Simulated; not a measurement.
# CH6ClNSi2: molecular dynamics

The plan is to follow the molecule's vibrations and see whether its bonds hold. The start is relaxed first. Runs: 150 steps of 1 fs under a Langevin thermostat at 2000 K; 150 steps of 0.25 fs under a Langevin thermostat at 1500 K. SMILES of the start: [SiH3]C1N[SiH]1Cl.

Method: UKS B3LYP-D4/STO-3G.

### 1 The starting structure

Bond lengths: Si1–C2 1.796 Å, C2–N3 1.441 Å, C2–Si4 1.819 Å, N3–Si4 1.706 Å, Si4–Cl5 1.967 Å, Si1–H6 1.502 Å, Si1–H7 1.481 Å, Si1–H8 1.535 Å, C2–H9 1.087 Å, N3–H10 1.055 Å, Si4–H11 1.563 Å. Angles (14 of 21 angles, heavy atoms first): Si1–C2–N3 120.3°, Si1–C2–Si4 113.2°, N3–C2–Si4 61.8°, C2–N3–Si4 70.0°, C2–Si4–N3 48.1°, C2–Si4–Cl5 118.6°, N3–Si4–Cl5 109.2°, Si1–C2–H9 116.4°, N3–C2–H9 119.3°, Si4–C2–H9 112.4°, C2–Si1–H6 113.8°, C2–Si1–H7 114.7°, C2–Si1–H8 109.2°, C2–N3–H10 110.9°.

Structure file:

```xyz
11

Si   -0.9276    0.9222   -1.0286
C     0.5077    0.0583   -0.3815
N     0.4365   -1.3504   -0.0870
Si    0.3173   -0.4470    1.3552
Cl    1.9369   -0.7350    2.4335
H    -0.8868    1.1366   -2.5146
H    -2.2289    0.3038   -0.6842
H    -0.9662    2.3419   -0.4471
H     1.4756    0.5137   -0.5765
H     1.4020   -1.7660   -0.0029
H    -1.0009   -1.0351    1.9542
```

### 2 Preparing the start

File input.yaml:

```yaml
crystal:
  periodic: [false, false, false]
  atoms:
    - { symbol: Si, position_ang: [-0.9276, 0.9222, -1.0286] }
    - { symbol: C, position_ang: [0.5077, 0.0583, -0.3815] }
    - { symbol: "N", position_ang: [0.4365, -1.3504, -0.087] }
    - { symbol: Si, position_ang: [0.3173, -0.447, 1.3552] }
    - { symbol: Cl, position_ang: [1.9369, -0.735, 2.4335] }
    - { symbol: H, position_ang: [-0.8868, 1.1366, -2.5146] }
    - { symbol: H, position_ang: [-2.2289, 0.3038, -0.6842] }
    - { symbol: H, position_ang: [-0.9662, 2.3419, -0.4471] }
    - { symbol: H, position_ang: [1.4756, 0.5137, -0.5765] }
    - { symbol: H, position_ang: [1.402, -1.766, -0.0029] }
    - { symbol: H, position_ang: [-1.0009, -1.0351, 1.9542] }
magnetization:
  spin_polarized: true
basis:
  gaussian: { orbitals: STO-3G }
hamiltonian:
  xc: b3lyp
  dispersion: d4
relax:
  f_tol: 0.02
  max_steps: 40
```

Launch:

```bash
dft run input.yaml --threads 1 --pin off --max-ram 2048MiB --backend cpu --events-out ev --progress --plain --runs-dir out
```

The log of the run:

```text
Warning: RAYON_NUM_THREADS=1 ignored (pool sized by the plan → 1); use --threads N
The last accepted step is kept in <dir> (removed where the run ends without a failure and the disk answers)
Engine: dft, aarch64-unknown-linux-gnu
Functional definition: B3LYP
  parameter a0 = 0.2
  parameter ax = 0.72
  parameter ac = 0.81
  exchange = (1 - a0 - ax)*slater_x + ax*b88_x + a0*exact_x
  correlation = (1 - ac)*vwn_rpa_c + ac*lyp_c
579 factors; integrals over basis functions are off by at most 1.7e-5 eV
mean field evaluation 1: about -30545.9909 eV, gradient 2.3e1 eV
mean field evaluation 2: about -30541.8832 eV, gradient 3.4e1 eV
mean field evaluation 4: about -30549.8508 eV, gradient 1.1e0 eV
mean field evaluation 8: about -30549.8210 eV, gradient 1.2e-2 eV
mean field -30549.82095267 eV, -1122.6852125983 hartree, gradient 1.5e-5 eV, S^2 0.000000; 0 other end points of the search recorded, 0 dependent functions left out
the calculation of the forces begins
reference -30549.82115620 eV, -1122.6852200777 hartree; 32, 32 occupied and 11, 11 virtual orbitals, 579 factors
relax step   1: F+E_penalty+E_count = -30550.32073802 eV  Δ(F+E_penalty+E_count) = +0.000e0 eV  max|allowed force component| = 6.069e0 eV/Å  Δτ_max = 0.0000 Å  (25 SCF iters, accepted)
these checks for a lower state are left out or cut short: starts, cluster_reference, orbital_swaps, neighbouring_geometries, increment
579 factors; integrals over basis functions are off by at most 1.4e-5 eV
mean field evaluation 16: about -30551.2323 eV, gradient 3.7e-1 eV
mean field -30551.19504293 eV, -1122.7357094839 hartree, gradient 1.7e-5 eV, S^2 0.000000; 0 other end points of the search recorded, 0 dependent functions left out
the calculation of the forces begins
reference -30551.19525041 eV, -1122.7357171086 hartree; 32, 32 occupied and 11, 11 virtual orbitals, 579 factors
relax step   2: F+E_penalty+E_count = -30551.68254706 eV  Δ(F+E_penalty+E_count) = -1.362e0 eV  max|allowed force component| = 2.319e0 eV/Å  Δτ_max = 0.1982 Å  (32 SCF iters, accepted)
these checks for a lower state are left out or cut short: starts, cluster_reference, orbital_swaps, neighbouring_geometries, increment
579 factors; integrals over basis functions are off by at most 1.5e-5 eV
mean field -30551.44852431 eV, -1122.7450247527 hartree, gradient 2.1e-5 eV, S^2 0.000000; 0 other end points of the search recorded, 0 dependent functions left out
the calculation of the forces begins
reference -30551.44873175 eV, -1122.7450323759 hartree; 32, 32 occupied and 11, 11 virtual orbitals, 579 factors
relax step   3: F+E_penalty+E_count = -30551.92691099 eV  Δ(F+E_penalty+E_count) = -2.444e-1 eV  max|allowed force component| = 4.798e-1 eV/Å  Δτ_max = 0.1948 Å  (26 SCF iters, accepted)
these checks for a lower state are left out or cut short: starts, cluster_reference, orbital_swaps, neighbouring_geometries, increment
579 factors; integrals over basis functions are off by at most 2.1e-5 eV
mean field evaluation 32: about -30551.4628 eV, gradient 1.7e-1 eV
mean field -30551.46323007 eV, -1122.7455651795 hartree, gradient 9.5e-6 eV, S^2 0.000000; 0 other end points of the search recorded, 0 dependent functions left out
the calculation of the forces begins
reference -30551.46343590 eV, -1122.7455727436 hartree; 32, 32 occupied and 11, 11 virtual orbitals, 579 factors
relax step   4: F+E_penalty+E_count = -30551.94493898 eV  Δ(F+E_penalty+E_count) = -1.803e-2 eV  max|allowed force component| = 2.957e-1 eV/Å  Δτ_max = 0.1301 Å  (25 SCF iters, accepted)
these checks for a lower state are left out or cut short: starts, cluster_reference, orbital_swaps, neighbouring_geometries, increment
579 factors; integrals over basis functions are off by at most 1.9e-5 eV
mean field -30551.48728208 eV, -1122.7464490745 hartree, gradient 1.9e-5 eV, S^2 0.000000; 0 other end points of the search recorded, 0 dependent functions left out
the calculation of the forces begins
reference -30551.48748864 eV, -1122.7464566655 hartree; 32, 32 occupied and 11, 11 virtual orbitals, 579 factors
relax step   5: F+E_penalty+E_count = -30551.96652868 eV  Δ(F+E_penalty+E_count) = -2.159e-2 eV  max|allowed force component| = 5.281e-2 eV/Å  Δτ_max = 0.0713 Å  (27 SCF iters, accepted)
these checks for a lower state are left out or cut short: starts, cluster_reference, orbital_swaps, neighbouring_geometries, increment
579 factors; integrals over basis functions are off by at most 1.9e-5 eV
mean field -30551.48820251 eV, -1122.7464828997 hartree, gradient 1.9e-5 eV, S^2 0.000000; 0 other end points of the search recorded, 0 dependent functions left out
the calculation of the forces begins
reference -30551.48840890 eV, -1122.7464904844 hartree; 32, 32 occupied and 11, 11 virtual orbitals, 579 factors
relax step   6: F+E_penalty+E_count = -30551.96769265 eV  Δ(F+E_penalty+E_count) = -1.164e-3 eV  max|allowed force component| = 3.220e-2 eV/Å  Δτ_max = 0.0133 Å  (22 SCF iters, accepted)
these checks for a lower state are left out or cut short: starts, cluster_reference, orbital_swaps, neighbouring_geometries, increment
579 factors; integrals over basis functions are off by at most 2.0e-5 eV
mean field -30551.48846865 eV, -1122.7464926803 hartree, gradient 2.1e-5 eV, S^2 0.000000; 0 other end points of the search recorded, 0 dependent functions left out
the calculation of the forces begins
reference -30551.48867493 eV, -1122.7465002608 hartree; 32, 32 occupied and 11, 11 virtual orbitals, 579 factors
relax step   7: F+E_penalty+E_count = -30551.96810250 eV  Δ(F+E_penalty+E_count) = -4.098e-4 eV  max|allowed force component| = 2.602e-2 eV/Å  Δτ_max = 0.0148 Å  (21 SCF iters, accepted)
these checks for a lower state are left out or cut short: starts, cluster_reference, orbital_swaps, neighbouring_geometries, increment
579 factors; integrals over basis functions are off by at most 2.0e-5 eV
mean field -30551.48887146 eV, -1122.7465074832 hartree, gradient 2.0e-5 eV, S^2 0.000000; 0 other end points of the search recorded, 0 dependent functions left out
the calculation of the forces begins
reference -30551.48907764 eV, -1122.7465150601 hartree; 32, 32 occupied and 11, 11 virtual orbitals, 579 factors
relax step   8: F+E_penalty+E_count = -30551.96851201 eV  Δ(F+E_penalty+E_count) = -4.095e-4 eV  max|allowed force component| = 2.075e-2 eV/Å  Δτ_max = 0.0280 Å  (27 SCF iters, accepted)
these checks for a lower state are left out or cut short: starts, cluster_reference, orbital_swaps, neighbouring_geometries, increment
579 factors; integrals over basis functions are off by at most 2.1e-5 eV
mean field evaluation 64: about -30551.5298 eV, gradient 5.1e-3 eV
mean field -30551.48915009 eV, -1122.7465177225 hartree, gradient 2.0e-5 eV, S^2 0.000000; 0 other end points of the search recorded, 0 dependent functions left out
the calculation of the forces begins
reference -30551.48935624 eV, -1122.7465252986 hartree; 32, 32 occupied and 11, 11 virtual orbitals, 579 factors
relax step   9: F+E_penalty+E_count = -30551.96881565 eV  Δ(F+E_penalty+E_count) = -3.036e-4 eV  max|allowed force component| = 2.801e-2 eV/Å  Δτ_max = 0.0383 Å  (27 SCF iters, accepted)
these checks for a lower state are left out or cut short: starts, cluster_reference, orbital_swaps, neighbouring_geometries, increment
579 factors; integrals over basis functions are off by at most 2.1e-5 eV
mean field -30551.48929696 eV, -1122.7465231201 hartree, gradient 1.4e-5 eV, S^2 0.000000; 0 other end points of the search recorded, 0 dependent functions left out
the calculation of the forces begins
reference -30551.48950315 eV, -1122.7465306975 hartree; 32, 32 occupied and 11, 11 virtual orbitals, 579 factors
relax step  10: F+E_penalty+E_count = -30551.96893117 eV  Δ(F+E_penalty+E_count) = -1.155e-4 eV  max|allowed force component| = 1.642e-2 eV/Å  Δτ_max = 0.0156 Å  (21 SCF iters, accepted)
579 factors; integrals over basis functions are off by at most 2.1e-5 eV
mean field -30551.48929696 eV, -1122.7465231201 hartree, gradient 1.4e-5 eV, S^2 0.000000; 1 other end points of the search recorded, 0 dependent functions left out
the calculation of the forces begins
reference -30551.48950315 eV, -1122.7465306975 hartree; 32, 32 occupied and 11, 11 virtual orbitals, 579 factors
Total energy: -30551.96913736 eV, -1122.7641569295 hartree
Atom 0 at    -0.975300     1.011857    -1.072350 Å, force    -0.010741     0.001348    -0.015174 eV/Å
Atom 1 at     0.437064     0.160611    -0.183604 Å, force     0.004512    -0.000050     0.003140 eV/Å
Atom 2 at     0.402723    -1.433016    -0.245122 Å, force     0.008348     0.012116     0.016420 eV/Å
Atom 3 at     0.300724    -0.730326     1.404519 Å, force    -0.006410    -0.005501    -0.011543 eV/Å
Atom 4 at     1.995065    -0.737847     2.649576 Å, force     0.000474     0.000646     0.004856 eV/Å
Atom 5 at    -0.801623     0.921814    -2.504425 Å, force    -0.003613     0.002077     0.015428 eV/Å
Atom 6 at    -2.225306     0.393431    -0.697762 Å, force     0.011265     0.006996    -0.000803 eV/Å
Atom 7 at    -1.006838     2.405588    -0.689518 Å, force     0.002390    -0.016201    -0.000842 eV/Å
Atom 8 at     1.425170     0.595489    -0.397743 Å, force    -0.000318    -0.003576    -0.002440 eV/Å
Atom 9 at     1.417260    -1.723655    -0.422823 Å, force    -0.007554     0.002227    -0.007158 eV/Å
Atom 10 at    -0.903339    -0.920946     2.179752 Å, force     0.001648    -0.000082    -0.001885 eV/Å
Dipole moment:    -0.191929     0.173192    -0.115305 e Å
```

Run time: 51 s. Hardware: 1 thread of Arm Neoverse V1, shared host; peak memory 0.17 GiB.

The steps of the relaxation:

| step | energy from step 1 (eV) | largest force component (eV/Å) |
| --- | --- | --- |
| 1 | 0.0000 | 6.0687 |
| 2 | -1.3618 | 2.3188 |
| 3 | -1.6062 | 0.4798 |
| 4 | -1.6242 | 0.2957 |
| 5 | -1.6458 | 0.0528 |
| 6 | -1.6470 | 0.0322 |
| 7 | -1.6474 | 0.0260 |
| 8 | -1.6478 | 0.0208 |
| 9 | -1.6481 | 0.0280 |
| 10 | -1.6482 | 0.0164 |

Step 1 is the start.

After: Bond lengths: Si1–C2 1.873 Å, C2–N3 1.595 Å, C2–Si4 1.826 Å, N3–Si4 1.796 Å, Si4–Cl5 2.103 Å, Si1–H6 1.445 Å, Si1–H7 1.444 Å, Si1–H8 1.446 Å, C2–H9 1.101 Å, N3–H10 1.070 Å, Si4–H11 1.445 Å. Angles (14 of 21 angles, heavy atoms first): Si1–C2–N3 114.8°, Si1–C2–Si4 125.3°, N3–C2–Si4 62.9°, C2–N3–Si4 64.8°, C2–Si4–N3 52.3°, C2–Si4–Cl5 117.2°, N3–Si4–Cl5 119.8°, Si1–C2–H9 113.9°, N3–C2–H9 114.0°, Si4–C2–H9 115.4°, C2–Si1–H6 110.6°, C2–Si1–H7 109.6°, C2–Si1–H8 109.2°, C2–N3–H10 104.9°.

### 3 Run 1

150 steps of 1 fs under a Langevin thermostat at 2000 K, from the relaxed start.

File input.yaml:

```yaml
crystal:
  periodic: [false, false, false]
  atoms:
    - { symbol: Si, position_ang: [-0.9753, 1.011857, -1.07235] }
    - { symbol: C, position_ang: [0.437064, 0.160611, -0.183604] }
    - { symbol: "N", position_ang: [0.402723, -1.433016, -0.245122] }
    - { symbol: Si, position_ang: [0.300724, -0.730326, 1.404519] }
    - { symbol: Cl, position_ang: [1.995065, -0.737847, 2.649576] }
    - { symbol: H, position_ang: [-0.801623, 0.921814, -2.504425] }
    - { symbol: H, position_ang: [-2.225306, 0.393431, -0.697762] }
    - { symbol: H, position_ang: [-1.006838, 2.405588, -0.689518] }
    - { symbol: H, position_ang: [1.42517, 0.595489, -0.397743] }
    - { symbol: H, position_ang: [1.41726, -1.723655, -0.422823] }
    - { symbol: H, position_ang: [-0.903339, -0.920946, 2.179752] }
magnetization:
  spin_polarized: true
basis:
  gaussian: { orbitals: STO-3G }
hamiltonian:
  xc: b3lyp
  dispersion: d4
md:
  timestep: 1.0
  n_steps: 150
  ensemble: nvt_langevin
  temperature: 2000.0
  initial_velocities: maxwell_boltzmann
  seed: 887969
  friction: 0.01
```

Launch:

```bash
dft run input.yaml --threads 1 --pin off --max-ram 2048MiB --backend cpu --events-out ev --progress --plain --runs-dir out
```

The log of the run (excerpt; [...] marks lines left out):

```text
Warning: RAYON_NUM_THREADS=1 ignored (pool sized by the plan → 1); use --threads N
[...]
Functional definition: B3LYP
[...]
573 factors; integrals over basis functions are off by at most 9.9e-6 eV
[...]
mean field -30551.48931684 eV, -1122.7465238506 hartree, gradient 7.1e-6 eV, S^2 0.000000; 0 other end points of the search recorded, 0 dependent functions left out
[...]
reference -30551.48952468 eV, -1122.7465314887 hartree; 32, 32 occupied and 11, 11 virtual orbitals, 573 factors
md step     0: t =     0.00 fs  T =  1818.2 K  F+E_penalty+E_count = -30551.96895104 eV  E_kin = 2.585200 eV  (24 SCF iters)
[...]
md step    18: t =    18.00 fs  T =  1046.4 K  F+E_penalty+E_count = -30551.21905480 eV  E_kin = 1.487831 eV  (27 SCF iters, 5 dispersion substeps)
[...]
md step    36: t =    36.00 fs  T =  1459.0 K  F+E_penalty+E_count = -30550.75297774 eV  E_kin = 2.074546 eV  (26 SCF iters, 5 dispersion substeps)
[...]
md step    54: t =    54.00 fs  T =  1122.1 K  F+E_penalty+E_count = -30550.73207285 eV  E_kin = 1.595403 eV  (28 SCF iters, 5 dispersion substeps)
[...]
md step    72: t =    72.00 fs  T =  1060.3 K  F+E_penalty+E_count = -30550.79478767 eV  E_kin = 1.507597 eV  (28 SCF iters, 5 dispersion substeps)
md step    73: t =    73.00 fs  T =  1031.4 K  F+E_penalty+E_count = -30550.81869997 eV  E_kin = 1.466447 eV  (28 SCF iters, 5 dispersion substeps)
md step    74: t =    74.00 fs  T =   999.7 K  F+E_penalty+E_count = -30550.78545613 eV  E_kin = 1.421484 eV  (25 SCF iters, 5 dispersion substeps)
```

### 4 The output, continued: dynamics from the start

Output, continued (excerpt; [...] marks lines left out):

```text
md step    75: t =    75.00 fs  T =   976.2 K  F+E_penalty+E_count = -30550.74177225 eV  E_kin = 1.388070 eV  (28 SCF iters, 5 dispersion substeps)
[...]
md step    94: t =    94.00 fs  T =  1366.8 K  F+E_penalty+E_count = -30550.56544083 eV  E_kin = 1.943336 eV  (27 SCF iters, 5 dispersion substeps)
[...]
md step   113: t =   113.00 fs  T =  1813.9 K  F+E_penalty+E_count = -30550.45652823 eV  E_kin = 2.579129 eV  (28 SCF iters, 5 dispersion substeps)
[...]
md step   132: t =   132.00 fs  T =  1378.6 K  F+E_penalty+E_count = -30550.47225630 eV  E_kin = 1.960214 eV  (28 SCF iters, 5 dispersion substeps)
[...]
md step   149: t =   149.00 fs  T =  1712.3 K  F+E_penalty+E_count = -30550.31220240 eV  E_kin = 2.434655 eV  (27 SCF iters, 5 dispersion substeps)
[...]
Atom 1 at    -0.447733     0.169159     0.330571 Å, force    -0.408447    -2.689460    -0.125652 eV/Å
Atom 2 at     0.052860    -1.339520    -0.143343 Å, force    -1.025228     1.475514    -3.785160 eV/Å
Atom 3 at     0.087877    -1.117257     1.508418 Å, force     3.111885     3.015590    -0.942110 eV/Å
Atom 4 at     1.972641    -1.347976     2.281733 Å, force     1.332366     0.287972     0.951228 eV/Å
Atom 5 at    -2.585147     1.485070     1.264636 Å, force    -0.261126    -1.133107    -1.942496 eV/Å
Atom 6 at    -2.013535     1.489590    -1.264482 Å, force    -0.843245    -0.492938     1.741343 eV/Å
Atom 7 at    -3.185749    -0.308605    -0.471571 Å, force    -0.733120    -1.121049     0.369020 eV/Å
Atom 8 at     0.308589     0.922496     0.132475 Å, force     0.109983     0.627810    -0.227025 eV/Å
Atom 9 at     0.885686    -1.244935    -0.819522 Å, force    -0.549982    -0.116704     1.094776 eV/Å
Atom 10 at    -0.695680    -1.876721     2.182792 Å, force    -3.624246    -3.335567     3.165441 eV/Å
Dipole moment:    -0.432805     0.274954    -0.008067 e Å
```

It took 11 min on 1 thread of Arm Neoverse V1, shared host; peak memory 0.16 GiB.

### 5 The trajectory

The trajectory, every 11 steps (energies from step 0):

| time (fs) | T (K) | potential energy change (meV/atom) |
| --- | --- | --- |
| 0.0 | 1818 | 0.0 |
| 11.0 | 920 | 110.9 |
| 22.0 | 1164 | 87.0 |
| 33.0 | 1541 | 81.4 |
| 44.0 | 1161 | 102.5 |
| 55.0 | 1063 | 114.2 |
| 66.0 | 1359 | 102.7 |
| 77.0 | 1146 | 97.7 |
| 88.0 | 1183 | 135.1 |
| 99.0 | 1481 | 148.5 |
| 110.0 | 1530 | 149.0 |
| 121.0 | 1540 | 201.0 |
| 132.0 | 1379 | 136.1 |
| 143.0 | 1716 | 151.8 |
| 150.0 | 1681 | 147.8 |

time (fs), T (K) and a bar:
```
      0.0       1818 #############################
      7.0        709 
     13.0       1300 ################
     20.0       1221 ##############
     26.0       1276 ###############
     33.0       1541 ######################
     39.0       1227 ##############
     46.0       1142 ###########
     52.0       1251 ##############
     59.0       1420 ###################
     65.0       1431 ###################
     72.0       1060 #########
     78.0       1194 #############
     85.0       1175 ############
     91.0       1418 ###################
     98.0       1342 #################
    104.0       1167 ############
    111.0       1843 ##############################
    117.0       1593 #######################
    124.0       1754 ############################
    130.0       1804 #############################
    137.0       1524 ######################
    143.0       1716 ###########################
    150.0       1681 ##########################
```

(Continued in part 2 of 2.)
